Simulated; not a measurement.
# LiAl5B: what a guessed cell relaxes into, part 3 of 3

Where does this trial cell of LiAl5B go when cell and atoms are let free?

DFT PBE, scalar-relativistic, plane waves, PAW. Earlier steps stand in the parts before.

### 4 Final relaxation

The end of the coarse run is made exact in the group found at a tolerance of 0.06 Å and reduced to its primitive cell.

input.yaml reads:

```yaml
crystal:
  lattice:
    - [3.9074890023, 0.0, 0.0]
    - [0.0, 3.9074890023, 0.0]
    - [0.0, 0.0, 6.857428362]
  atoms:
    - { symbol: Li, position: [0.0, 0.0, 0.0] }
    - { symbol: Al, position: [0.5, 0.5, 0.0] }
    - { symbol: Al, position: [0.5, 0.0, 0.3010761357] }
    - { symbol: Al, position: [0.0, 0.5, 0.3010761357] }
    - { symbol: Al, position: [0.5, 0.0, 0.6989238643] }
    - { symbol: Al, position: [0.0, 0.5, 0.6989238643] }
    - { symbol: B, position: [0.0, 0.0, 0.5] }
basis:
  ecutwfc: 420
kpoints:
  mp_grid: { grid: [10, 10, 6] }
hamiltonian:
  xc: pbe
scf:
  occupations: { method: gaussian, width: 0.1 }
output:
  forces: true
  stress: true
  eigenvalues: true
relax:
  adjacent_minimum: "off"
  f_tol: 0.01
  max_steps: 80
  cell: { stress_tol: 0.05 }
```

Launch:

```console
$ dft run input.yaml --threads 1 --pin off --max-ram 2048MiB --backend cpu --events-out ev --progress --plain --runs-dir out
```

Standard output:

```text
Warning: RAYON_NUM_THREADS=1 ignored (pool sized by the plan → 1); use --threads N
Engine: dft, aarch64-unknown-linux-gnu
Pseudopotentials: kind: paw
Pseudopotential: Li, paw, valence charge 3, recommended cutoff 420 eV (normal), Li.paw
Pseudopotential: Al, paw, valence charge 3, recommended cutoff 420 eV (normal), Al.paw
Pseudopotential: B, paw, valence charge 3, recommended cutoff 420 eV (normal), B.paw
Functional definition: PBE
  parameter kappa = 0.804
  parameter beta = 0.06672455060314922
  exchange = pbe_x(kappa = kappa, mu = beta*pi^2/3)
  correlation = pbe_c(beta = beta)
Crystal: 7 atoms, lattice volume = 104.702 Å³
Basis set: ecut = 420 eV, 2087 PW (Γ), exchange–correlation on 54×54×96 points (8 copies of the dense FFT grid, shifted against one another)
Bands: 18, of which v1, the nominal top of the filled ones, is band 11 counted from 1 (10 counted from 0)
Symmetry: 16 space group operations
Space group: P4/mmm (ITA 123), of the structure as read, at distance tolerance 4.7e-5 Å
k-points: 84 of 600
Non-local potential: Li, projectors of the file, l = 0: 3, l = 1: 2, l = 2: 1
Non-local potential: Al, projectors of the file, l = 0: 2, l = 1: 2, l = 2: 1
Non-local potential: B, projectors of the file, l = 0: 2, l = 1: 2, l = 2: 1
PAW form: soft (Blöchl's): semilocal exchange-correlation on the pseudo side does not see the compensation charge
PAW one-centre angular grid: Li, 110 points (default); XC on 64 Gauss nodes
PAW one-centre angular grid: Al, 110 points (default); XC on 64 Gauss nodes
PAW one-centre angular grid: B, 110 points (default); XC on 64 Gauss nodes
Initial density: superposition of atomic densities (neutral atoms: chi_scale 0, normalization atom), corrected by the library's trained network
Initial wavefunctions: pseudopotential atomic-orbital guess
Functional: x = pbe(κ = 0.804, μ = 0.2195149727645171), c = pbe(β = 0.06672455060314922)
SCF iter   1: F=—  HF=-3047.191796 eV  |F-HF|=—  |Δ(HF+E_count)|=         —  Δρ=3.20e-3  dr2=8.84e-2  ethr=1.77e-3  ⟨swp⟩=6.8  Hψ=9636  notcnv=0  defer=2
preconditioner: auto → Kerker (q_TF=auto, 2.087 Å⁻¹)  [metal: Δε(μ)=0.026 eV  Ē_g=7.272 eV  σ=0.100 eV  W_gap=0.15  n_scr=16 (ndim 8)  ℏωp=15.8 eV  f_vac=0.000  D(μ)=2.02/eV (n_scr^D=16)]
SCF iter   2: F=—  HF=-3047.181172 eV  |F-HF|=—  |Δ(HF+E_count)|=   1.06e-2  Δρ=1.68e-3  dr2=2.64e-2  ethr=4.21e-4  ⟨swp⟩=1.0  Hψ=2185  notcnv=0  defer=3
SCF iter   3: F=—  HF=-3047.176767 eV  |F-HF|=—  |Δ(HF+E_count)|=   4.40e-3  Δρ=3.36e-4  dr2=4.10e-4  ethr=1.26e-4  ⟨swp⟩=2.0  Hψ=1586  notcnv=0  defer=3
SCF iter   4: F=—  HF=-3047.176700 eV  |F-HF|=—  |Δ(HF+E_count)|=   6.76e-5  Δρ=1.36e-4  dr2=2.92e-5  ethr=1.95e-6  ⟨swp⟩=2.2  Hψ=1760  notcnv=0  defer=3
SCF iter   5: F=—  HF=-3047.176591 eV  |F-HF|=—  |Δ(HF+E_count)|=   1.09e-4  Δρ=2.65e-5  dr2=1.37e-6  ethr=1.39e-7  ⟨swp⟩=2.0  Hψ=2255  notcnv=0  defer=3
SCF iter   6: F=-3047.176591 eV  HF=-3047.176591 eV  |F-HF|=2.71e-9  |Δ(HF+E_count)|=   1.79e-7  Δρ=4.32e-6  dr2=2.42e-8  ethr=4.76e-10  ⟨swp⟩=8.6  Hψ=7623  notcnv=0
SCF 1 converged in 6 iterations: F = -3047.176591 eV  dr2 = 2.42e-8
relax step   1: F+E_penalty+E_count = -3047.17659101 eV  Δ(F+E_penalty+E_count) = +0.000e0 eV  max|allowed force component| = 3.758e-1 eV/Å  Δτ_max = 0.0000 Å  P = -0.100 GPa  Ω = 104.702 Å³  (6 SCF iters, dr2 threshold 1.00e-7 eV, accepted)
Crystal: 7 atoms, lattice volume = 103.436 Å³
Basis set: ecut = 420 eV, 2039 PW (Γ), exchange–correlation on 54×54×96 points (8 copies of the dense FFT grid, shifted against one another)
Initial density: handed on by an earlier stage of this run
Initial wavefunctions: those handed on with the density
iter 1 solved again at ethr=2.11e-4 eV; its pass at ethr=3.10e-3 eV (dr2=4.44e-2 eV) is discarded
SCF iter   1: F=—  HF=-3047.228035 eV  |F-HF|=—  |Δ(HF+E_count)|=         —  Δρ=2.60e-3  dr2=4.45e-2  ethr=2.11e-4  ⟨swp⟩=1.0  Hψ=10588  notcnv=0
preconditioner: auto → Kerker (q_TF=auto, 2.092 Å⁻¹)  [metal: Δε(μ)=0.010 eV  Ē_g=7.322 eV  σ=0.100 eV  W_gap=0.06  n_scr=16 (ndim 8)  ℏωp=15.9 eV  f_vac=0.000  D(μ)=2.30/eV (n_scr^D=16)]
SCF iter   2: F=—  HF=-3047.222526 eV  |F-HF|=—  |Δ(HF+E_count)|=   5.51e-3  Δρ=1.49e-3  dr2=1.44e-2  ethr=2.11e-4  ⟨swp⟩=1.0  Hψ=1512  notcnv=0
SCF iter   3: F=—  HF=-3047.219835 eV  |F-HF|=—  |Δ(HF+E_count)|=   2.69e-3  Δρ=2.36e-4  dr2=2.37e-4  ethr=6.86e-5  ⟨swp⟩=1.8  Hψ=1695  notcnv=0
SCF iter   4: F=—  HF=-3047.219804 eV  |F-HF|=—  |Δ(HF+E_count)|=   3.14e-5  Δρ=8.76e-5  dr2=1.22e-5  ethr=1.13e-6  ⟨swp⟩=2.3  Hψ=2048  notcnv=0
SCF iter   5: F=—  HF=-3047.219803 eV  |F-HF|=—  |Δ(HF+E_count)|=   8.65e-7  Δρ=2.05e-5  dr2=7.50e-7  ethr=5.83e-8  ⟨swp⟩=2.1  Hψ=2321  notcnv=0
SCF iter   6: F=-3047.219803 eV  HF=-3047.219803 eV  |F-HF|=4.87e-9  |Δ(HF+E_count)|=   2.88e-8  Δρ=3.29e-6  dr2=1.72e-8  ethr=3.33e-9  ⟨swp⟩=5.5  Hψ=6265  notcnv=0
SCF 2 converged in 6 iterations: F = -3047.219803 eV  dr2 = 1.72e-8
relax step   2: F+E_penalty+E_count = -3047.21980277 eV  Δ(F+E_penalty+E_count) = -4.321e-2 eV  max|allowed force component| = 7.207e-2 eV/Å  Δτ_max = 0.0429 Å  P = +0.581 GPa  Ω = 103.436 Å³  energy of the carried Pulay correction = +5.820e-4 eV  (6 SCF iters, dr2 threshold 7.00e-7 eV, accepted)
Crystal: 7 atoms, lattice volume = 104.148 Å³
Basis set: ecut = 420 eV, 2063 PW (Γ), exchange–correlation on 54×54×96 points (8 copies of the dense FFT grid, shifted against one another)
iter 1 solved again at ethr=1.89e-5 eV; its pass at ethr=3.10e-3 eV (dr2=3.97e-3 eV) is discarded
SCF iter   1: F=—  HF=-3047.224024 eV  |F-HF|=—  |Δ(HF+E_count)|=         —  Δρ=7.63e-4  dr2=4.08e-3  ethr=1.89e-5  ⟨swp⟩=1.0  Hψ=9021  notcnv=0
preconditioner: auto → Kerker (q_TF=auto, 2.089 Å⁻¹)  [metal: Δε(μ)=0.005 eV  Ē_g=7.294 eV  σ=0.100 eV  W_gap=0.03  n_scr=16 (ndim 8)  ℏωp=15.9 eV  f_vac=0.000  D(μ)=2.54/eV (n_scr^D=16)]
SCF iter   2: F=—  HF=-3047.223507 eV  |F-HF|=—  |Δ(HF+E_count)|=   5.17e-4  Δρ=4.31e-4  dr2=1.30e-3  ethr=1.89e-5  ⟨swp⟩=1.0  Hψ=1512  notcnv=0
SCF iter   3: F=—  HF=-3047.223270 eV  |F-HF|=—  |Δ(HF+E_count)|=   2.37e-4  Δρ=6.00e-5  dr2=1.31e-5  ethr=6.18e-6  ⟨swp⟩=1.8  Hψ=1679  notcnv=0
SCF iter   4: F=—  HF=-3047.223232 eV  |F-HF|=—  |Δ(HF+E_count)|=   3.84e-5  Δρ=2.21e-5  dr2=8.51e-7  ethr=6.25e-8  ⟨swp⟩=2.3  Hψ=2072  notcnv=0
SCF iter   5: F=-3047.223232 eV  HF=-3047.223232 eV  |F-HF|=1.77e-8  |Δ(HF+E_count)|=   6.60e-8  Δρ=6.31e-6  dr2=7.71e-8  ethr=3.33e-9  ⟨swp⟩=5.0  Hψ=5990  notcnv=0
SCF 3 converged in 5 iterations: F = -3047.223232 eV  dr2 = 7.71e-8
relax step   3: F+E_penalty+E_count = -3047.22323187 eV  Δ(F+E_penalty+E_count) = -3.429e-3 eV  max|allowed force component| = 7.966e-3 eV/Å  Δτ_max = 0.0091 Å  P = +0.072 GPa  Ω = 104.148 Å³  energy of the carried Pulay correction = +2.541e-4 eV  (5 SCF iters, dr2 threshold 7.00e-7 eV, accepted)
Crystal: 7 atoms, lattice volume = 104.292 Å³
iter 1 solved again at ethr=2.40e-6 eV; its pass at ethr=3.10e-3 eV (dr2=5.03e-4 eV) is discarded
SCF iter   1: F=—  HF=-3047.223749 eV  |F-HF|=—  |Δ(HF+E_count)|=         —  Δρ=3.10e-4  dr2=5.18e-4  ethr=2.40e-6  ⟨swp⟩=1.2  Hψ=8661  notcnv=0
preconditioner: auto → Kerker (q_TF=auto, 2.089 Å⁻¹)  [metal: Δε(μ)=0.014 eV  Ē_g=7.284 eV  σ=0.100 eV  W_gap=0.08  n_scr=16 (ndim 8)  ℏωp=15.8 eV  f_vac=0.000  D(μ)=2.60/eV (n_scr^D=16)]
SCF iter   2: F=—  HF=-3047.223685 eV  |F-HF|=—  |Δ(HF+E_count)|=   6.43e-5  Δρ=1.66e-4  dr2=1.43e-4  ethr=2.40e-6  ⟨swp⟩=1.0  Hψ=1512  notcnv=0
SCF iter   3: F=—  HF=-3047.223615 eV  |F-HF|=—  |Δ(HF+E_count)|=   6.94e-5  Δρ=2.31e-5  dr2=1.74e-6  ethr=6.79e-7  ⟨swp⟩=1.7  Hψ=1667  notcnv=0
SCF iter   4: F=-3047.223615 eV  HF=-3047.223615 eV  |F-HF|=1.87e-8  |Δ(HF+E_count)|=   1.58e-7  Δρ=6.47e-6  dr2=6.69e-8  ethr=9.88e-10  ⟨swp⟩=5.5  Hψ=6606  notcnv=0
SCF 4 converged in 4 iterations: F = -3047.223615 eV  dr2 = 6.69e-8
relax step   4: F+E_penalty+E_count = -3047.22361517 eV  Δ(F+E_penalty+E_count) = -3.833e-4 eV  max|allowed force component| = 1.856e-3 eV/Å  Δτ_max = 0.0022 Å  P = -0.015 GPa  Ω = 104.292 Å³  energy of the carried Pulay correction = +1.877e-4 eV  (4 SCF iters, dr2 threshold 2.07e-7 eV, accepted)
Crystal: 7 atoms, lattice volume = 104.281 Å³
iter 1 solved again at ethr=4.50e-7 eV; its pass at ethr=3.10e-3 eV (dr2=9.46e-5 eV) is discarded
SCF iter   1: F=—  HF=-3047.223739 eV  |F-HF|=—  |Δ(HF+E_count)|=         —  Δρ=1.49e-4  dr2=9.72e-5  ethr=4.50e-7  ⟨swp⟩=1.3  Hψ=8810  notcnv=0
preconditioner: auto → Kerker (q_TF=auto, 2.089 Å⁻¹)  [metal: Δε(μ)=0.005 eV  Ē_g=7.285 eV  σ=0.100 eV  W_gap=0.03  n_scr=16 (ndim 8)  ℏωp=15.9 eV  f_vac=0.000  D(μ)=2.60/eV (n_scr^D=16)]
SCF iter   2: F=—  HF=-3047.223678 eV  |F-HF|=—  |Δ(HF+E_count)|=   6.14e-5  Δρ=7.31e-5  dr2=2.22e-5  ethr=4.50e-7  ⟨swp⟩=1.0  Hψ=1512  notcnv=0
SCF iter   3: F=—  HF=-3047.223674 eV  |F-HF|=—  |Δ(HF+E_count)|=   3.39e-6  Δρ=1.42e-5  dr2=4.49e-7  ethr=1.06e-7  ⟨swp⟩=1.6  Hψ=1656  notcnv=0
SCF iter   4: F=—  HF=-3047.223673 eV  |F-HF|=—  |Δ(HF+E_count)|=   1.38e-6  Δρ=2.83e-6  dr2=1.07e-8  ethr=2.14e-9  ⟨swp⟩=2.0  Hψ=1823  notcnv=0
SCF iter   5: F=-3047.223673 eV  HF=-3047.223673 eV  |F-HF|=1.15e-10  |Δ(HF+E_count)|=  4.21e-10  Δρ=5.46e-7  dr2=4.91e-10  ethr=3.97e-11  ⟨swp⟩=4.0  Hψ=4087  notcnv=0
SCF 5 converged in 5 iterations: F = -3047.223673 eV  dr2 = 4.91e-10
relax step   5: F+E_penalty+E_count = -3047.22367308 eV  Δ(F+E_penalty+E_count) = -5.791e-5 eV  max|allowed force component| = 6.441e-4 eV/Å  Δτ_max = 0.0010 Å  P = +0.006 GPa  Ω = 104.281 Å³  energy of the carried Pulay correction = +1.928e-4 eV  (5 SCF iters, dr2 threshold 8.33e-9 eV, accepted)
Initial wavefunctions: pseudopotential atomic-orbital guess (no wavefunctions were taken with the density)
iter 1 solved again at ethr=2.36e-7 eV; its pass at ethr=3.10e-3 eV (dr2=4.96e-5 eV) is discarded
SCF iter   1: F=—  HF=-3047.223728 eV  |F-HF|=—  |Δ(HF+E_count)|=         —  Δρ=3.38e-5  dr2=8.51e-8  ethr=2.36e-7  ⟨swp⟩=2.6  Hψ=12952  notcnv=0
preconditioner: auto → Kerker (q_TF=auto, 2.089 Å⁻¹)  [metal: Δε(μ)=0.004 eV  Ē_g=7.285 eV  σ=0.100 eV  W_gap=0.02  n_scr=16 (ndim 8)  ℏωp=15.9 eV  f_vac=0.000  D(μ)=2.60/eV (n_scr^D=16)]
SCF iter   2: F=—  HF=-3047.223680 eV  |F-HF|=—  |Δ(HF+E_count)|=   4.83e-5  Δρ=1.77e-5  dr2=2.38e-8  ethr=4.05e-10  ⟨swp⟩=2.0  Hψ=2422  notcnv=0
SCF iter   3: F=—  HF=-3047.223681 eV  |F-HF|=—  |Δ(HF+E_count)|=   7.00e-7  Δρ=1.85e-6  dr2=7.57e-10  ethr=1.13e-10  ⟨swp⟩=2.0  Hψ=2319  notcnv=0
SCF iter   4: F=—  HF=-3047.223681 eV  |F-HF|=—  |Δ(HF+E_count)|=   5.29e-9  Δρ=3.88e-7  dr2=1.09e-10  ethr=3.60e-12  ⟨swp⟩=2.1  Hψ=2322  notcnv=0
SCF iter   5: F=-3047.223681 eV  HF=-3047.223681 eV  |F-HF|=9.09e-13  |Δ(HF+E_count)|=  8.64e-11  Δρ=1.36e-7  dr2=1.99e-11  ethr=1.00e-12  ⟨swp⟩=3.8  Hψ=4280  notcnv=0
SCF 6 converged in 5 iterations: F = -3047.223681 eV  dr2 = 1.99e-11
relax step   6: F+E_penalty+E_count = -3047.22368063 eV  Δ(F+E_penalty+E_count) = -7.549e-6 eV  max|allowed force component| = 5.776e-4 eV/Å  Δτ_max = 0.0000 Å  P = +0.006 GPa  Ω = 104.281 Å³  stress off target by 3.17e-2 GPa  SCF on the basis re-selected at this cell (its energy is not comparable with the rows above)  (5 SCF iters)
basis re-selected at this cell: Δ(F+E_penalty+E_count) = -7.549e-6 eV, ΔP = -0.000 GPa vs the last step (what re-selecting the basis moved, of the pressure what is left beyond the Pulay correction that the steps carried, after the strain that the cell walked since its last selection, with what the two solves' SCF thresholds leave and, on support functions, any second-order correction that the steps lacked; it is no measure of the basis error at this ecutwfc). This SCF's stress stands 3.17e-2 GPa from its target on what of the cell is left free (relax.cell.stress_tol is 5.00e-2 GPa) and its largest allowed force component is 5.78e-4 eV/Å (relax.f_tol is 1.00e-2 eV/Å): within both
SCF converged after 5 iterations
Free energy (F): -3047.223681 eV
Harris-Foulkes:  -3047.223681 eV  (|F-HF|=9.09e-13)
Internal energy: -3047.210682 eV  (E = F + TS)
E sigma→0 (E₀):  -3047.217181 eV
Entropy (-TS):   -0.012999 eV (-1.857 meV/atom)
Fermi energy:    7.276476 eV
--- Per-component energies (eV) ---
  E_band       = -25.842124
  E_kinetic    = 180.960286
  E_local      = -110.666170  (includes V_loc(G=0)·N_el)
  E_nonlocal   = 30.993377
  E_hartree    = 50.937390
  E_xc         = -240.292037
  E_vxc        = -195.178662  (∫ρ·V_xc dr)
  E_paw        = -2436.506686  (= ΣΔE_a)
  E_vpaw       = -33.825747  (= ΣTr[D̂ρ^β])
  E_aug_tail   = 0.000001  (compensation charges beyond the density's cutoff)
  E_ewald      = -522.636843
  E_smearing   = -0.012999  (= −TS)
  E_closure    = -0.000000  (closes the sum)
  Σ components = -3047.223681   (vs F -3047.223681, Δ=0.00e0)
--- Forces (eV/Å), atoms counted from 1 ---
  atom   1  Li    -0.00000000    -0.00000000     0.00000000
  atom   2  Al     0.00000000     0.00000000     0.00000000
  atom   3  Al     0.00000000     0.00000000    -0.00057758
  atom   4  Al     0.00000000     0.00000000    -0.00057758
  atom   5  Al     0.00000000     0.00000000     0.00057758
  atom   6  Al     0.00000000     0.00000000     0.00057758
  atom   7  B     -0.00000000    -0.00000000     0.00000000
  max |Σ_I F_I| component: 4.16e-17 eV/Å
--- Stress (GPa, compression-positive) ---
       -0.007488       0.000000       0.000000
        0.000000      -0.007488       0.000000
        0.000000       0.000000       0.031714
  P = ⅓ Tr σ = 0.0056 GPa (0.056 kbar)
--- Band table (eV; the first three rows and the last of 84) ---
  k-point 0: bands = ["-38.7095", "-4.0700", "-1.1417", "-0.3175", "4.2420", "4.2420", "5.7843", "6.6017", "6.6897", "7.6648", "7.6648", "7.7102", "7.7102", "8.5028", "9.0410", "9.5280", "10.4446", "12.2307"]
  k-point 1: bands = ["-38.7095", "-4.0297", "-1.5774", "0.2882", "4.2740", "4.2740", "5.0479", "6.6638", "6.8939", "6.9769", "6.9769", "8.5633", "8.5633", "8.5779", "8.6891", "9.9569", "10.9071", "12.4678"]
  k-point 2: bands = ["-38.7095", "-3.9363", "-2.0621", "1.2991", "3.8212", "4.3457", "4.3457", "6.4897", "6.4897", "6.8238", "7.0229", "8.1741", "8.5520", "9.5384", "9.5384", "11.0018", "11.7069", "12.2010"]
  k-point 83: bands = ["-38.7085", "-0.8350", "0.8676", "0.8676", "1.8788", "2.3188", "2.3188", "2.5205", "2.6780", "6.8640", "6.8640", "7.2559", "8.1753", "8.1753", "8.3576", "8.4870", "8.7408", "15.3678"]
--- Relaxed structure (5 steps of the walk, 5 accepted, 1 SCFs on fresh bases) ---
  F+E_penalty+E_count = -3047.22368063 eV   max|allowed force component| = 5.776e-4 eV/Å   (the final SCF, on the basis selected at the relaxed cell)
  cell:  # Å, volume = 104.2813 Å³
    - [3.8619912344957568, -5.9875696962529305e-34, 0.0]
    - [-5.9875696962529305e-34, 3.8619912344957568, 0.0]
    - [0.0, 0.0, 6.991716475664039]
  atoms:
    - { symbol: Li, position: [7.176214983630901e-34, -2.1123502768880197e-34, 1.8069283873129733e-19] }
    - { symbol: Al, position: [0.49999999999999994, 0.49999999999999994, 1.8069283873129733e-19] }
    - { symbol: Al, position: [0.49999999999999994, 1.8345542118285274e-34, 0.29660769295113854] }
    - { symbol: Al, position: [-7.09892716751039e-35, 0.49999999999999994, 0.29660769295113854] }
    - { symbol: Al, position: [0.49999999999999994, 1.8268529347773733e-34, 0.7033923070488612] }
    - { symbol: Al, position: [-7.09892716751039e-35, 0.49999999999999994, 0.7033923070488612] }
    - { symbol: B, position: [-2.8315120306613405e-33, -2.1123502768880197e-34, 0.49999999999999994] }
```

It took 47 s on 1 thread of Arm Neoverse V2, shared host; peak memory 0.43 GiB.

Step by step:

```csv
step,E - E(step 1) (eV/cell),largest force component (eV/Å),pressure (GPa),volume (Å³)
1,0.0000,0.3758,-0.10,104.70
2,-0.0432,0.0721,0.58,103.44
3,-0.0466,0.0080,0.07,104.15
4,-0.0470,0.0019,-0.01,104.29
5,-0.0471,0.0006,0.01,104.28
6,-0.0471,0.0006,0.01,104.28
```

Step 1 is the start. Step 6 repeats the geometry before it on a plane-wave basis chosen anew for that cell, so its energy need not be comparable with the rows above.

|  | before | after | change |
| --- | --- | --- | --- |
| a (Å) | 3.907 | 3.862 | -1.2 % |
| b (Å) | 3.907 | 3.862 | -1.2 % |
| c (Å) | 6.857 | 6.992 | +2.0 % |
| volume (Å³/atom) | 14.96 | 14.90 | -0.4 % |
| shortest distance (Å) | 2.383 | 2.398 | +0.6 % |
| space group (0.01 Å) | P4/mmm | P4/mmm | same |

Forces and stress were held to the start's 16 operations: a distortion of lower symmetry was not tested.

### 5 Changing settings: mp_grid.grid [5, 5, 3]

input.yaml reads:

```yaml
crystal:
  lattice:
    - [3.8619912345, 0.0, 0.0]
    - [0.0, 3.8619912345, 0.0]
    - [0.0, 0.0, 6.9917164757]
  atoms:
    - { symbol: Li, position: [0.0, 0.0, 0.0] }
    - { symbol: Al, position: [0.5, 0.5, 0.0] }
    - { symbol: Al, position: [0.5, 0.0, 0.296607693] }
    - { symbol: Al, position: [0.0, 0.5, 0.296607693] }
    - { symbol: Al, position: [0.5, 0.0, 0.703392307] }
    - { symbol: Al, position: [0.0, 0.5, 0.703392307] }
    - { symbol: B, position: [0.0, 0.0, 0.5] }
basis:
  ecutwfc: 420
kpoints:
  mp_grid: { grid: [5, 5, 3] }
hamiltonian:
  xc: pbe
scf:
  occupations: { method: gaussian, width: 0.1 }
output:
  forces: true
  eigenvalues: true
  stress: true
```

Launch:

```console
$ dft run input.yaml --threads 1 --pin off --max-ram 2048MiB --backend cpu --events-out ev --progress --plain --runs-dir out
```

Standard output (excerpt; [...] marks lines left out):

```text
Warning: RAYON_NUM_THREADS=1 ignored (pool sized by the plan → 1); use --threads N
[...]
Pseudopotentials: kind: paw
Pseudopotential: Li, paw, valence charge 3, recommended cutoff 420 eV (normal), Li.paw
Pseudopotential: Al, paw, valence charge 3, recommended cutoff 420 eV (normal), Al.paw
Pseudopotential: B, paw, valence charge 3, recommended cutoff 420 eV (normal), B.paw
Functional definition: PBE
[...]
Crystal: 7 atoms, lattice volume = 104.281 Å³
[...]
  atom   7  B      0.00000000    -0.00000000     0.00000000
[...]
--- Stress (GPa, compression-positive) ---
        1.031107       0.000000       0.000000
        0.000000       1.031107       0.000000
        0.000000       0.000000      -2.138354
  P = ⅓ Tr σ = -0.0254 GPa (-0.254 kbar)
--- Band table (eV; the first three rows and the last of 12) ---
  k-point 0: bands = ["-38.7494", "-4.0278", "-1.1438", "-0.3488", "4.2941", "4.2941", "5.7923", "6.6335", "6.7306", "7.6306", "7.6306", "7.7057", "7.7057", "8.4916", "9.0185", "9.5303", "10.4099", "12.2193"]
[...]
```

Wall time 1.3 s (1 thread of Arm Neoverse V2, shared host); peak memory 0.31 GiB.

```csv
run,ending,energy change,pressure (GPa),gap (eV),force (eV/Å),cycles,time
step 4,converged,0,0.0,0.00,0.00,-,47 s
variant,converged,+4.5 meV/atom,0.0,0.00,0.23,6,1.3 s
```

Changing the k-point mesh moves the energy by +4.5 meV/atom, and the largest force goes from 0.00 to 0.23 eV/Å. The energy is not variational in the mesh, so the sign tells nothing. These settings are too coarse to quote as the system's properties.

### 6 Outcome

What follows sums up all 3 parts. Changes of volume or cell count from the first structure of part 1.

```
                              quantity                                                                      value
symmetry at the end (tolerance 0.05 Å)                                               space group P4/mmm (No. 123)
                     conventional cell  a = 3.862 Å, b = 3.862 Å, c = 6.992 Å, α = 90.00°, β = 90.00°, γ = 90.00°
                                volume                                                              14.90 Å³/atom
              energy over the elements                                                              +0.13 eV/atom
                       gap on the mesh                                                               none (metal)
```

**Reading.** The space group P4/mmm (No. 123) is kept, and the volume per atom grows by 12.5 % from the first guess. With a positive formation energy it can't be a ground state. No finished test with a distortion of lower symmetry is shown, so the end may be a saddle point.
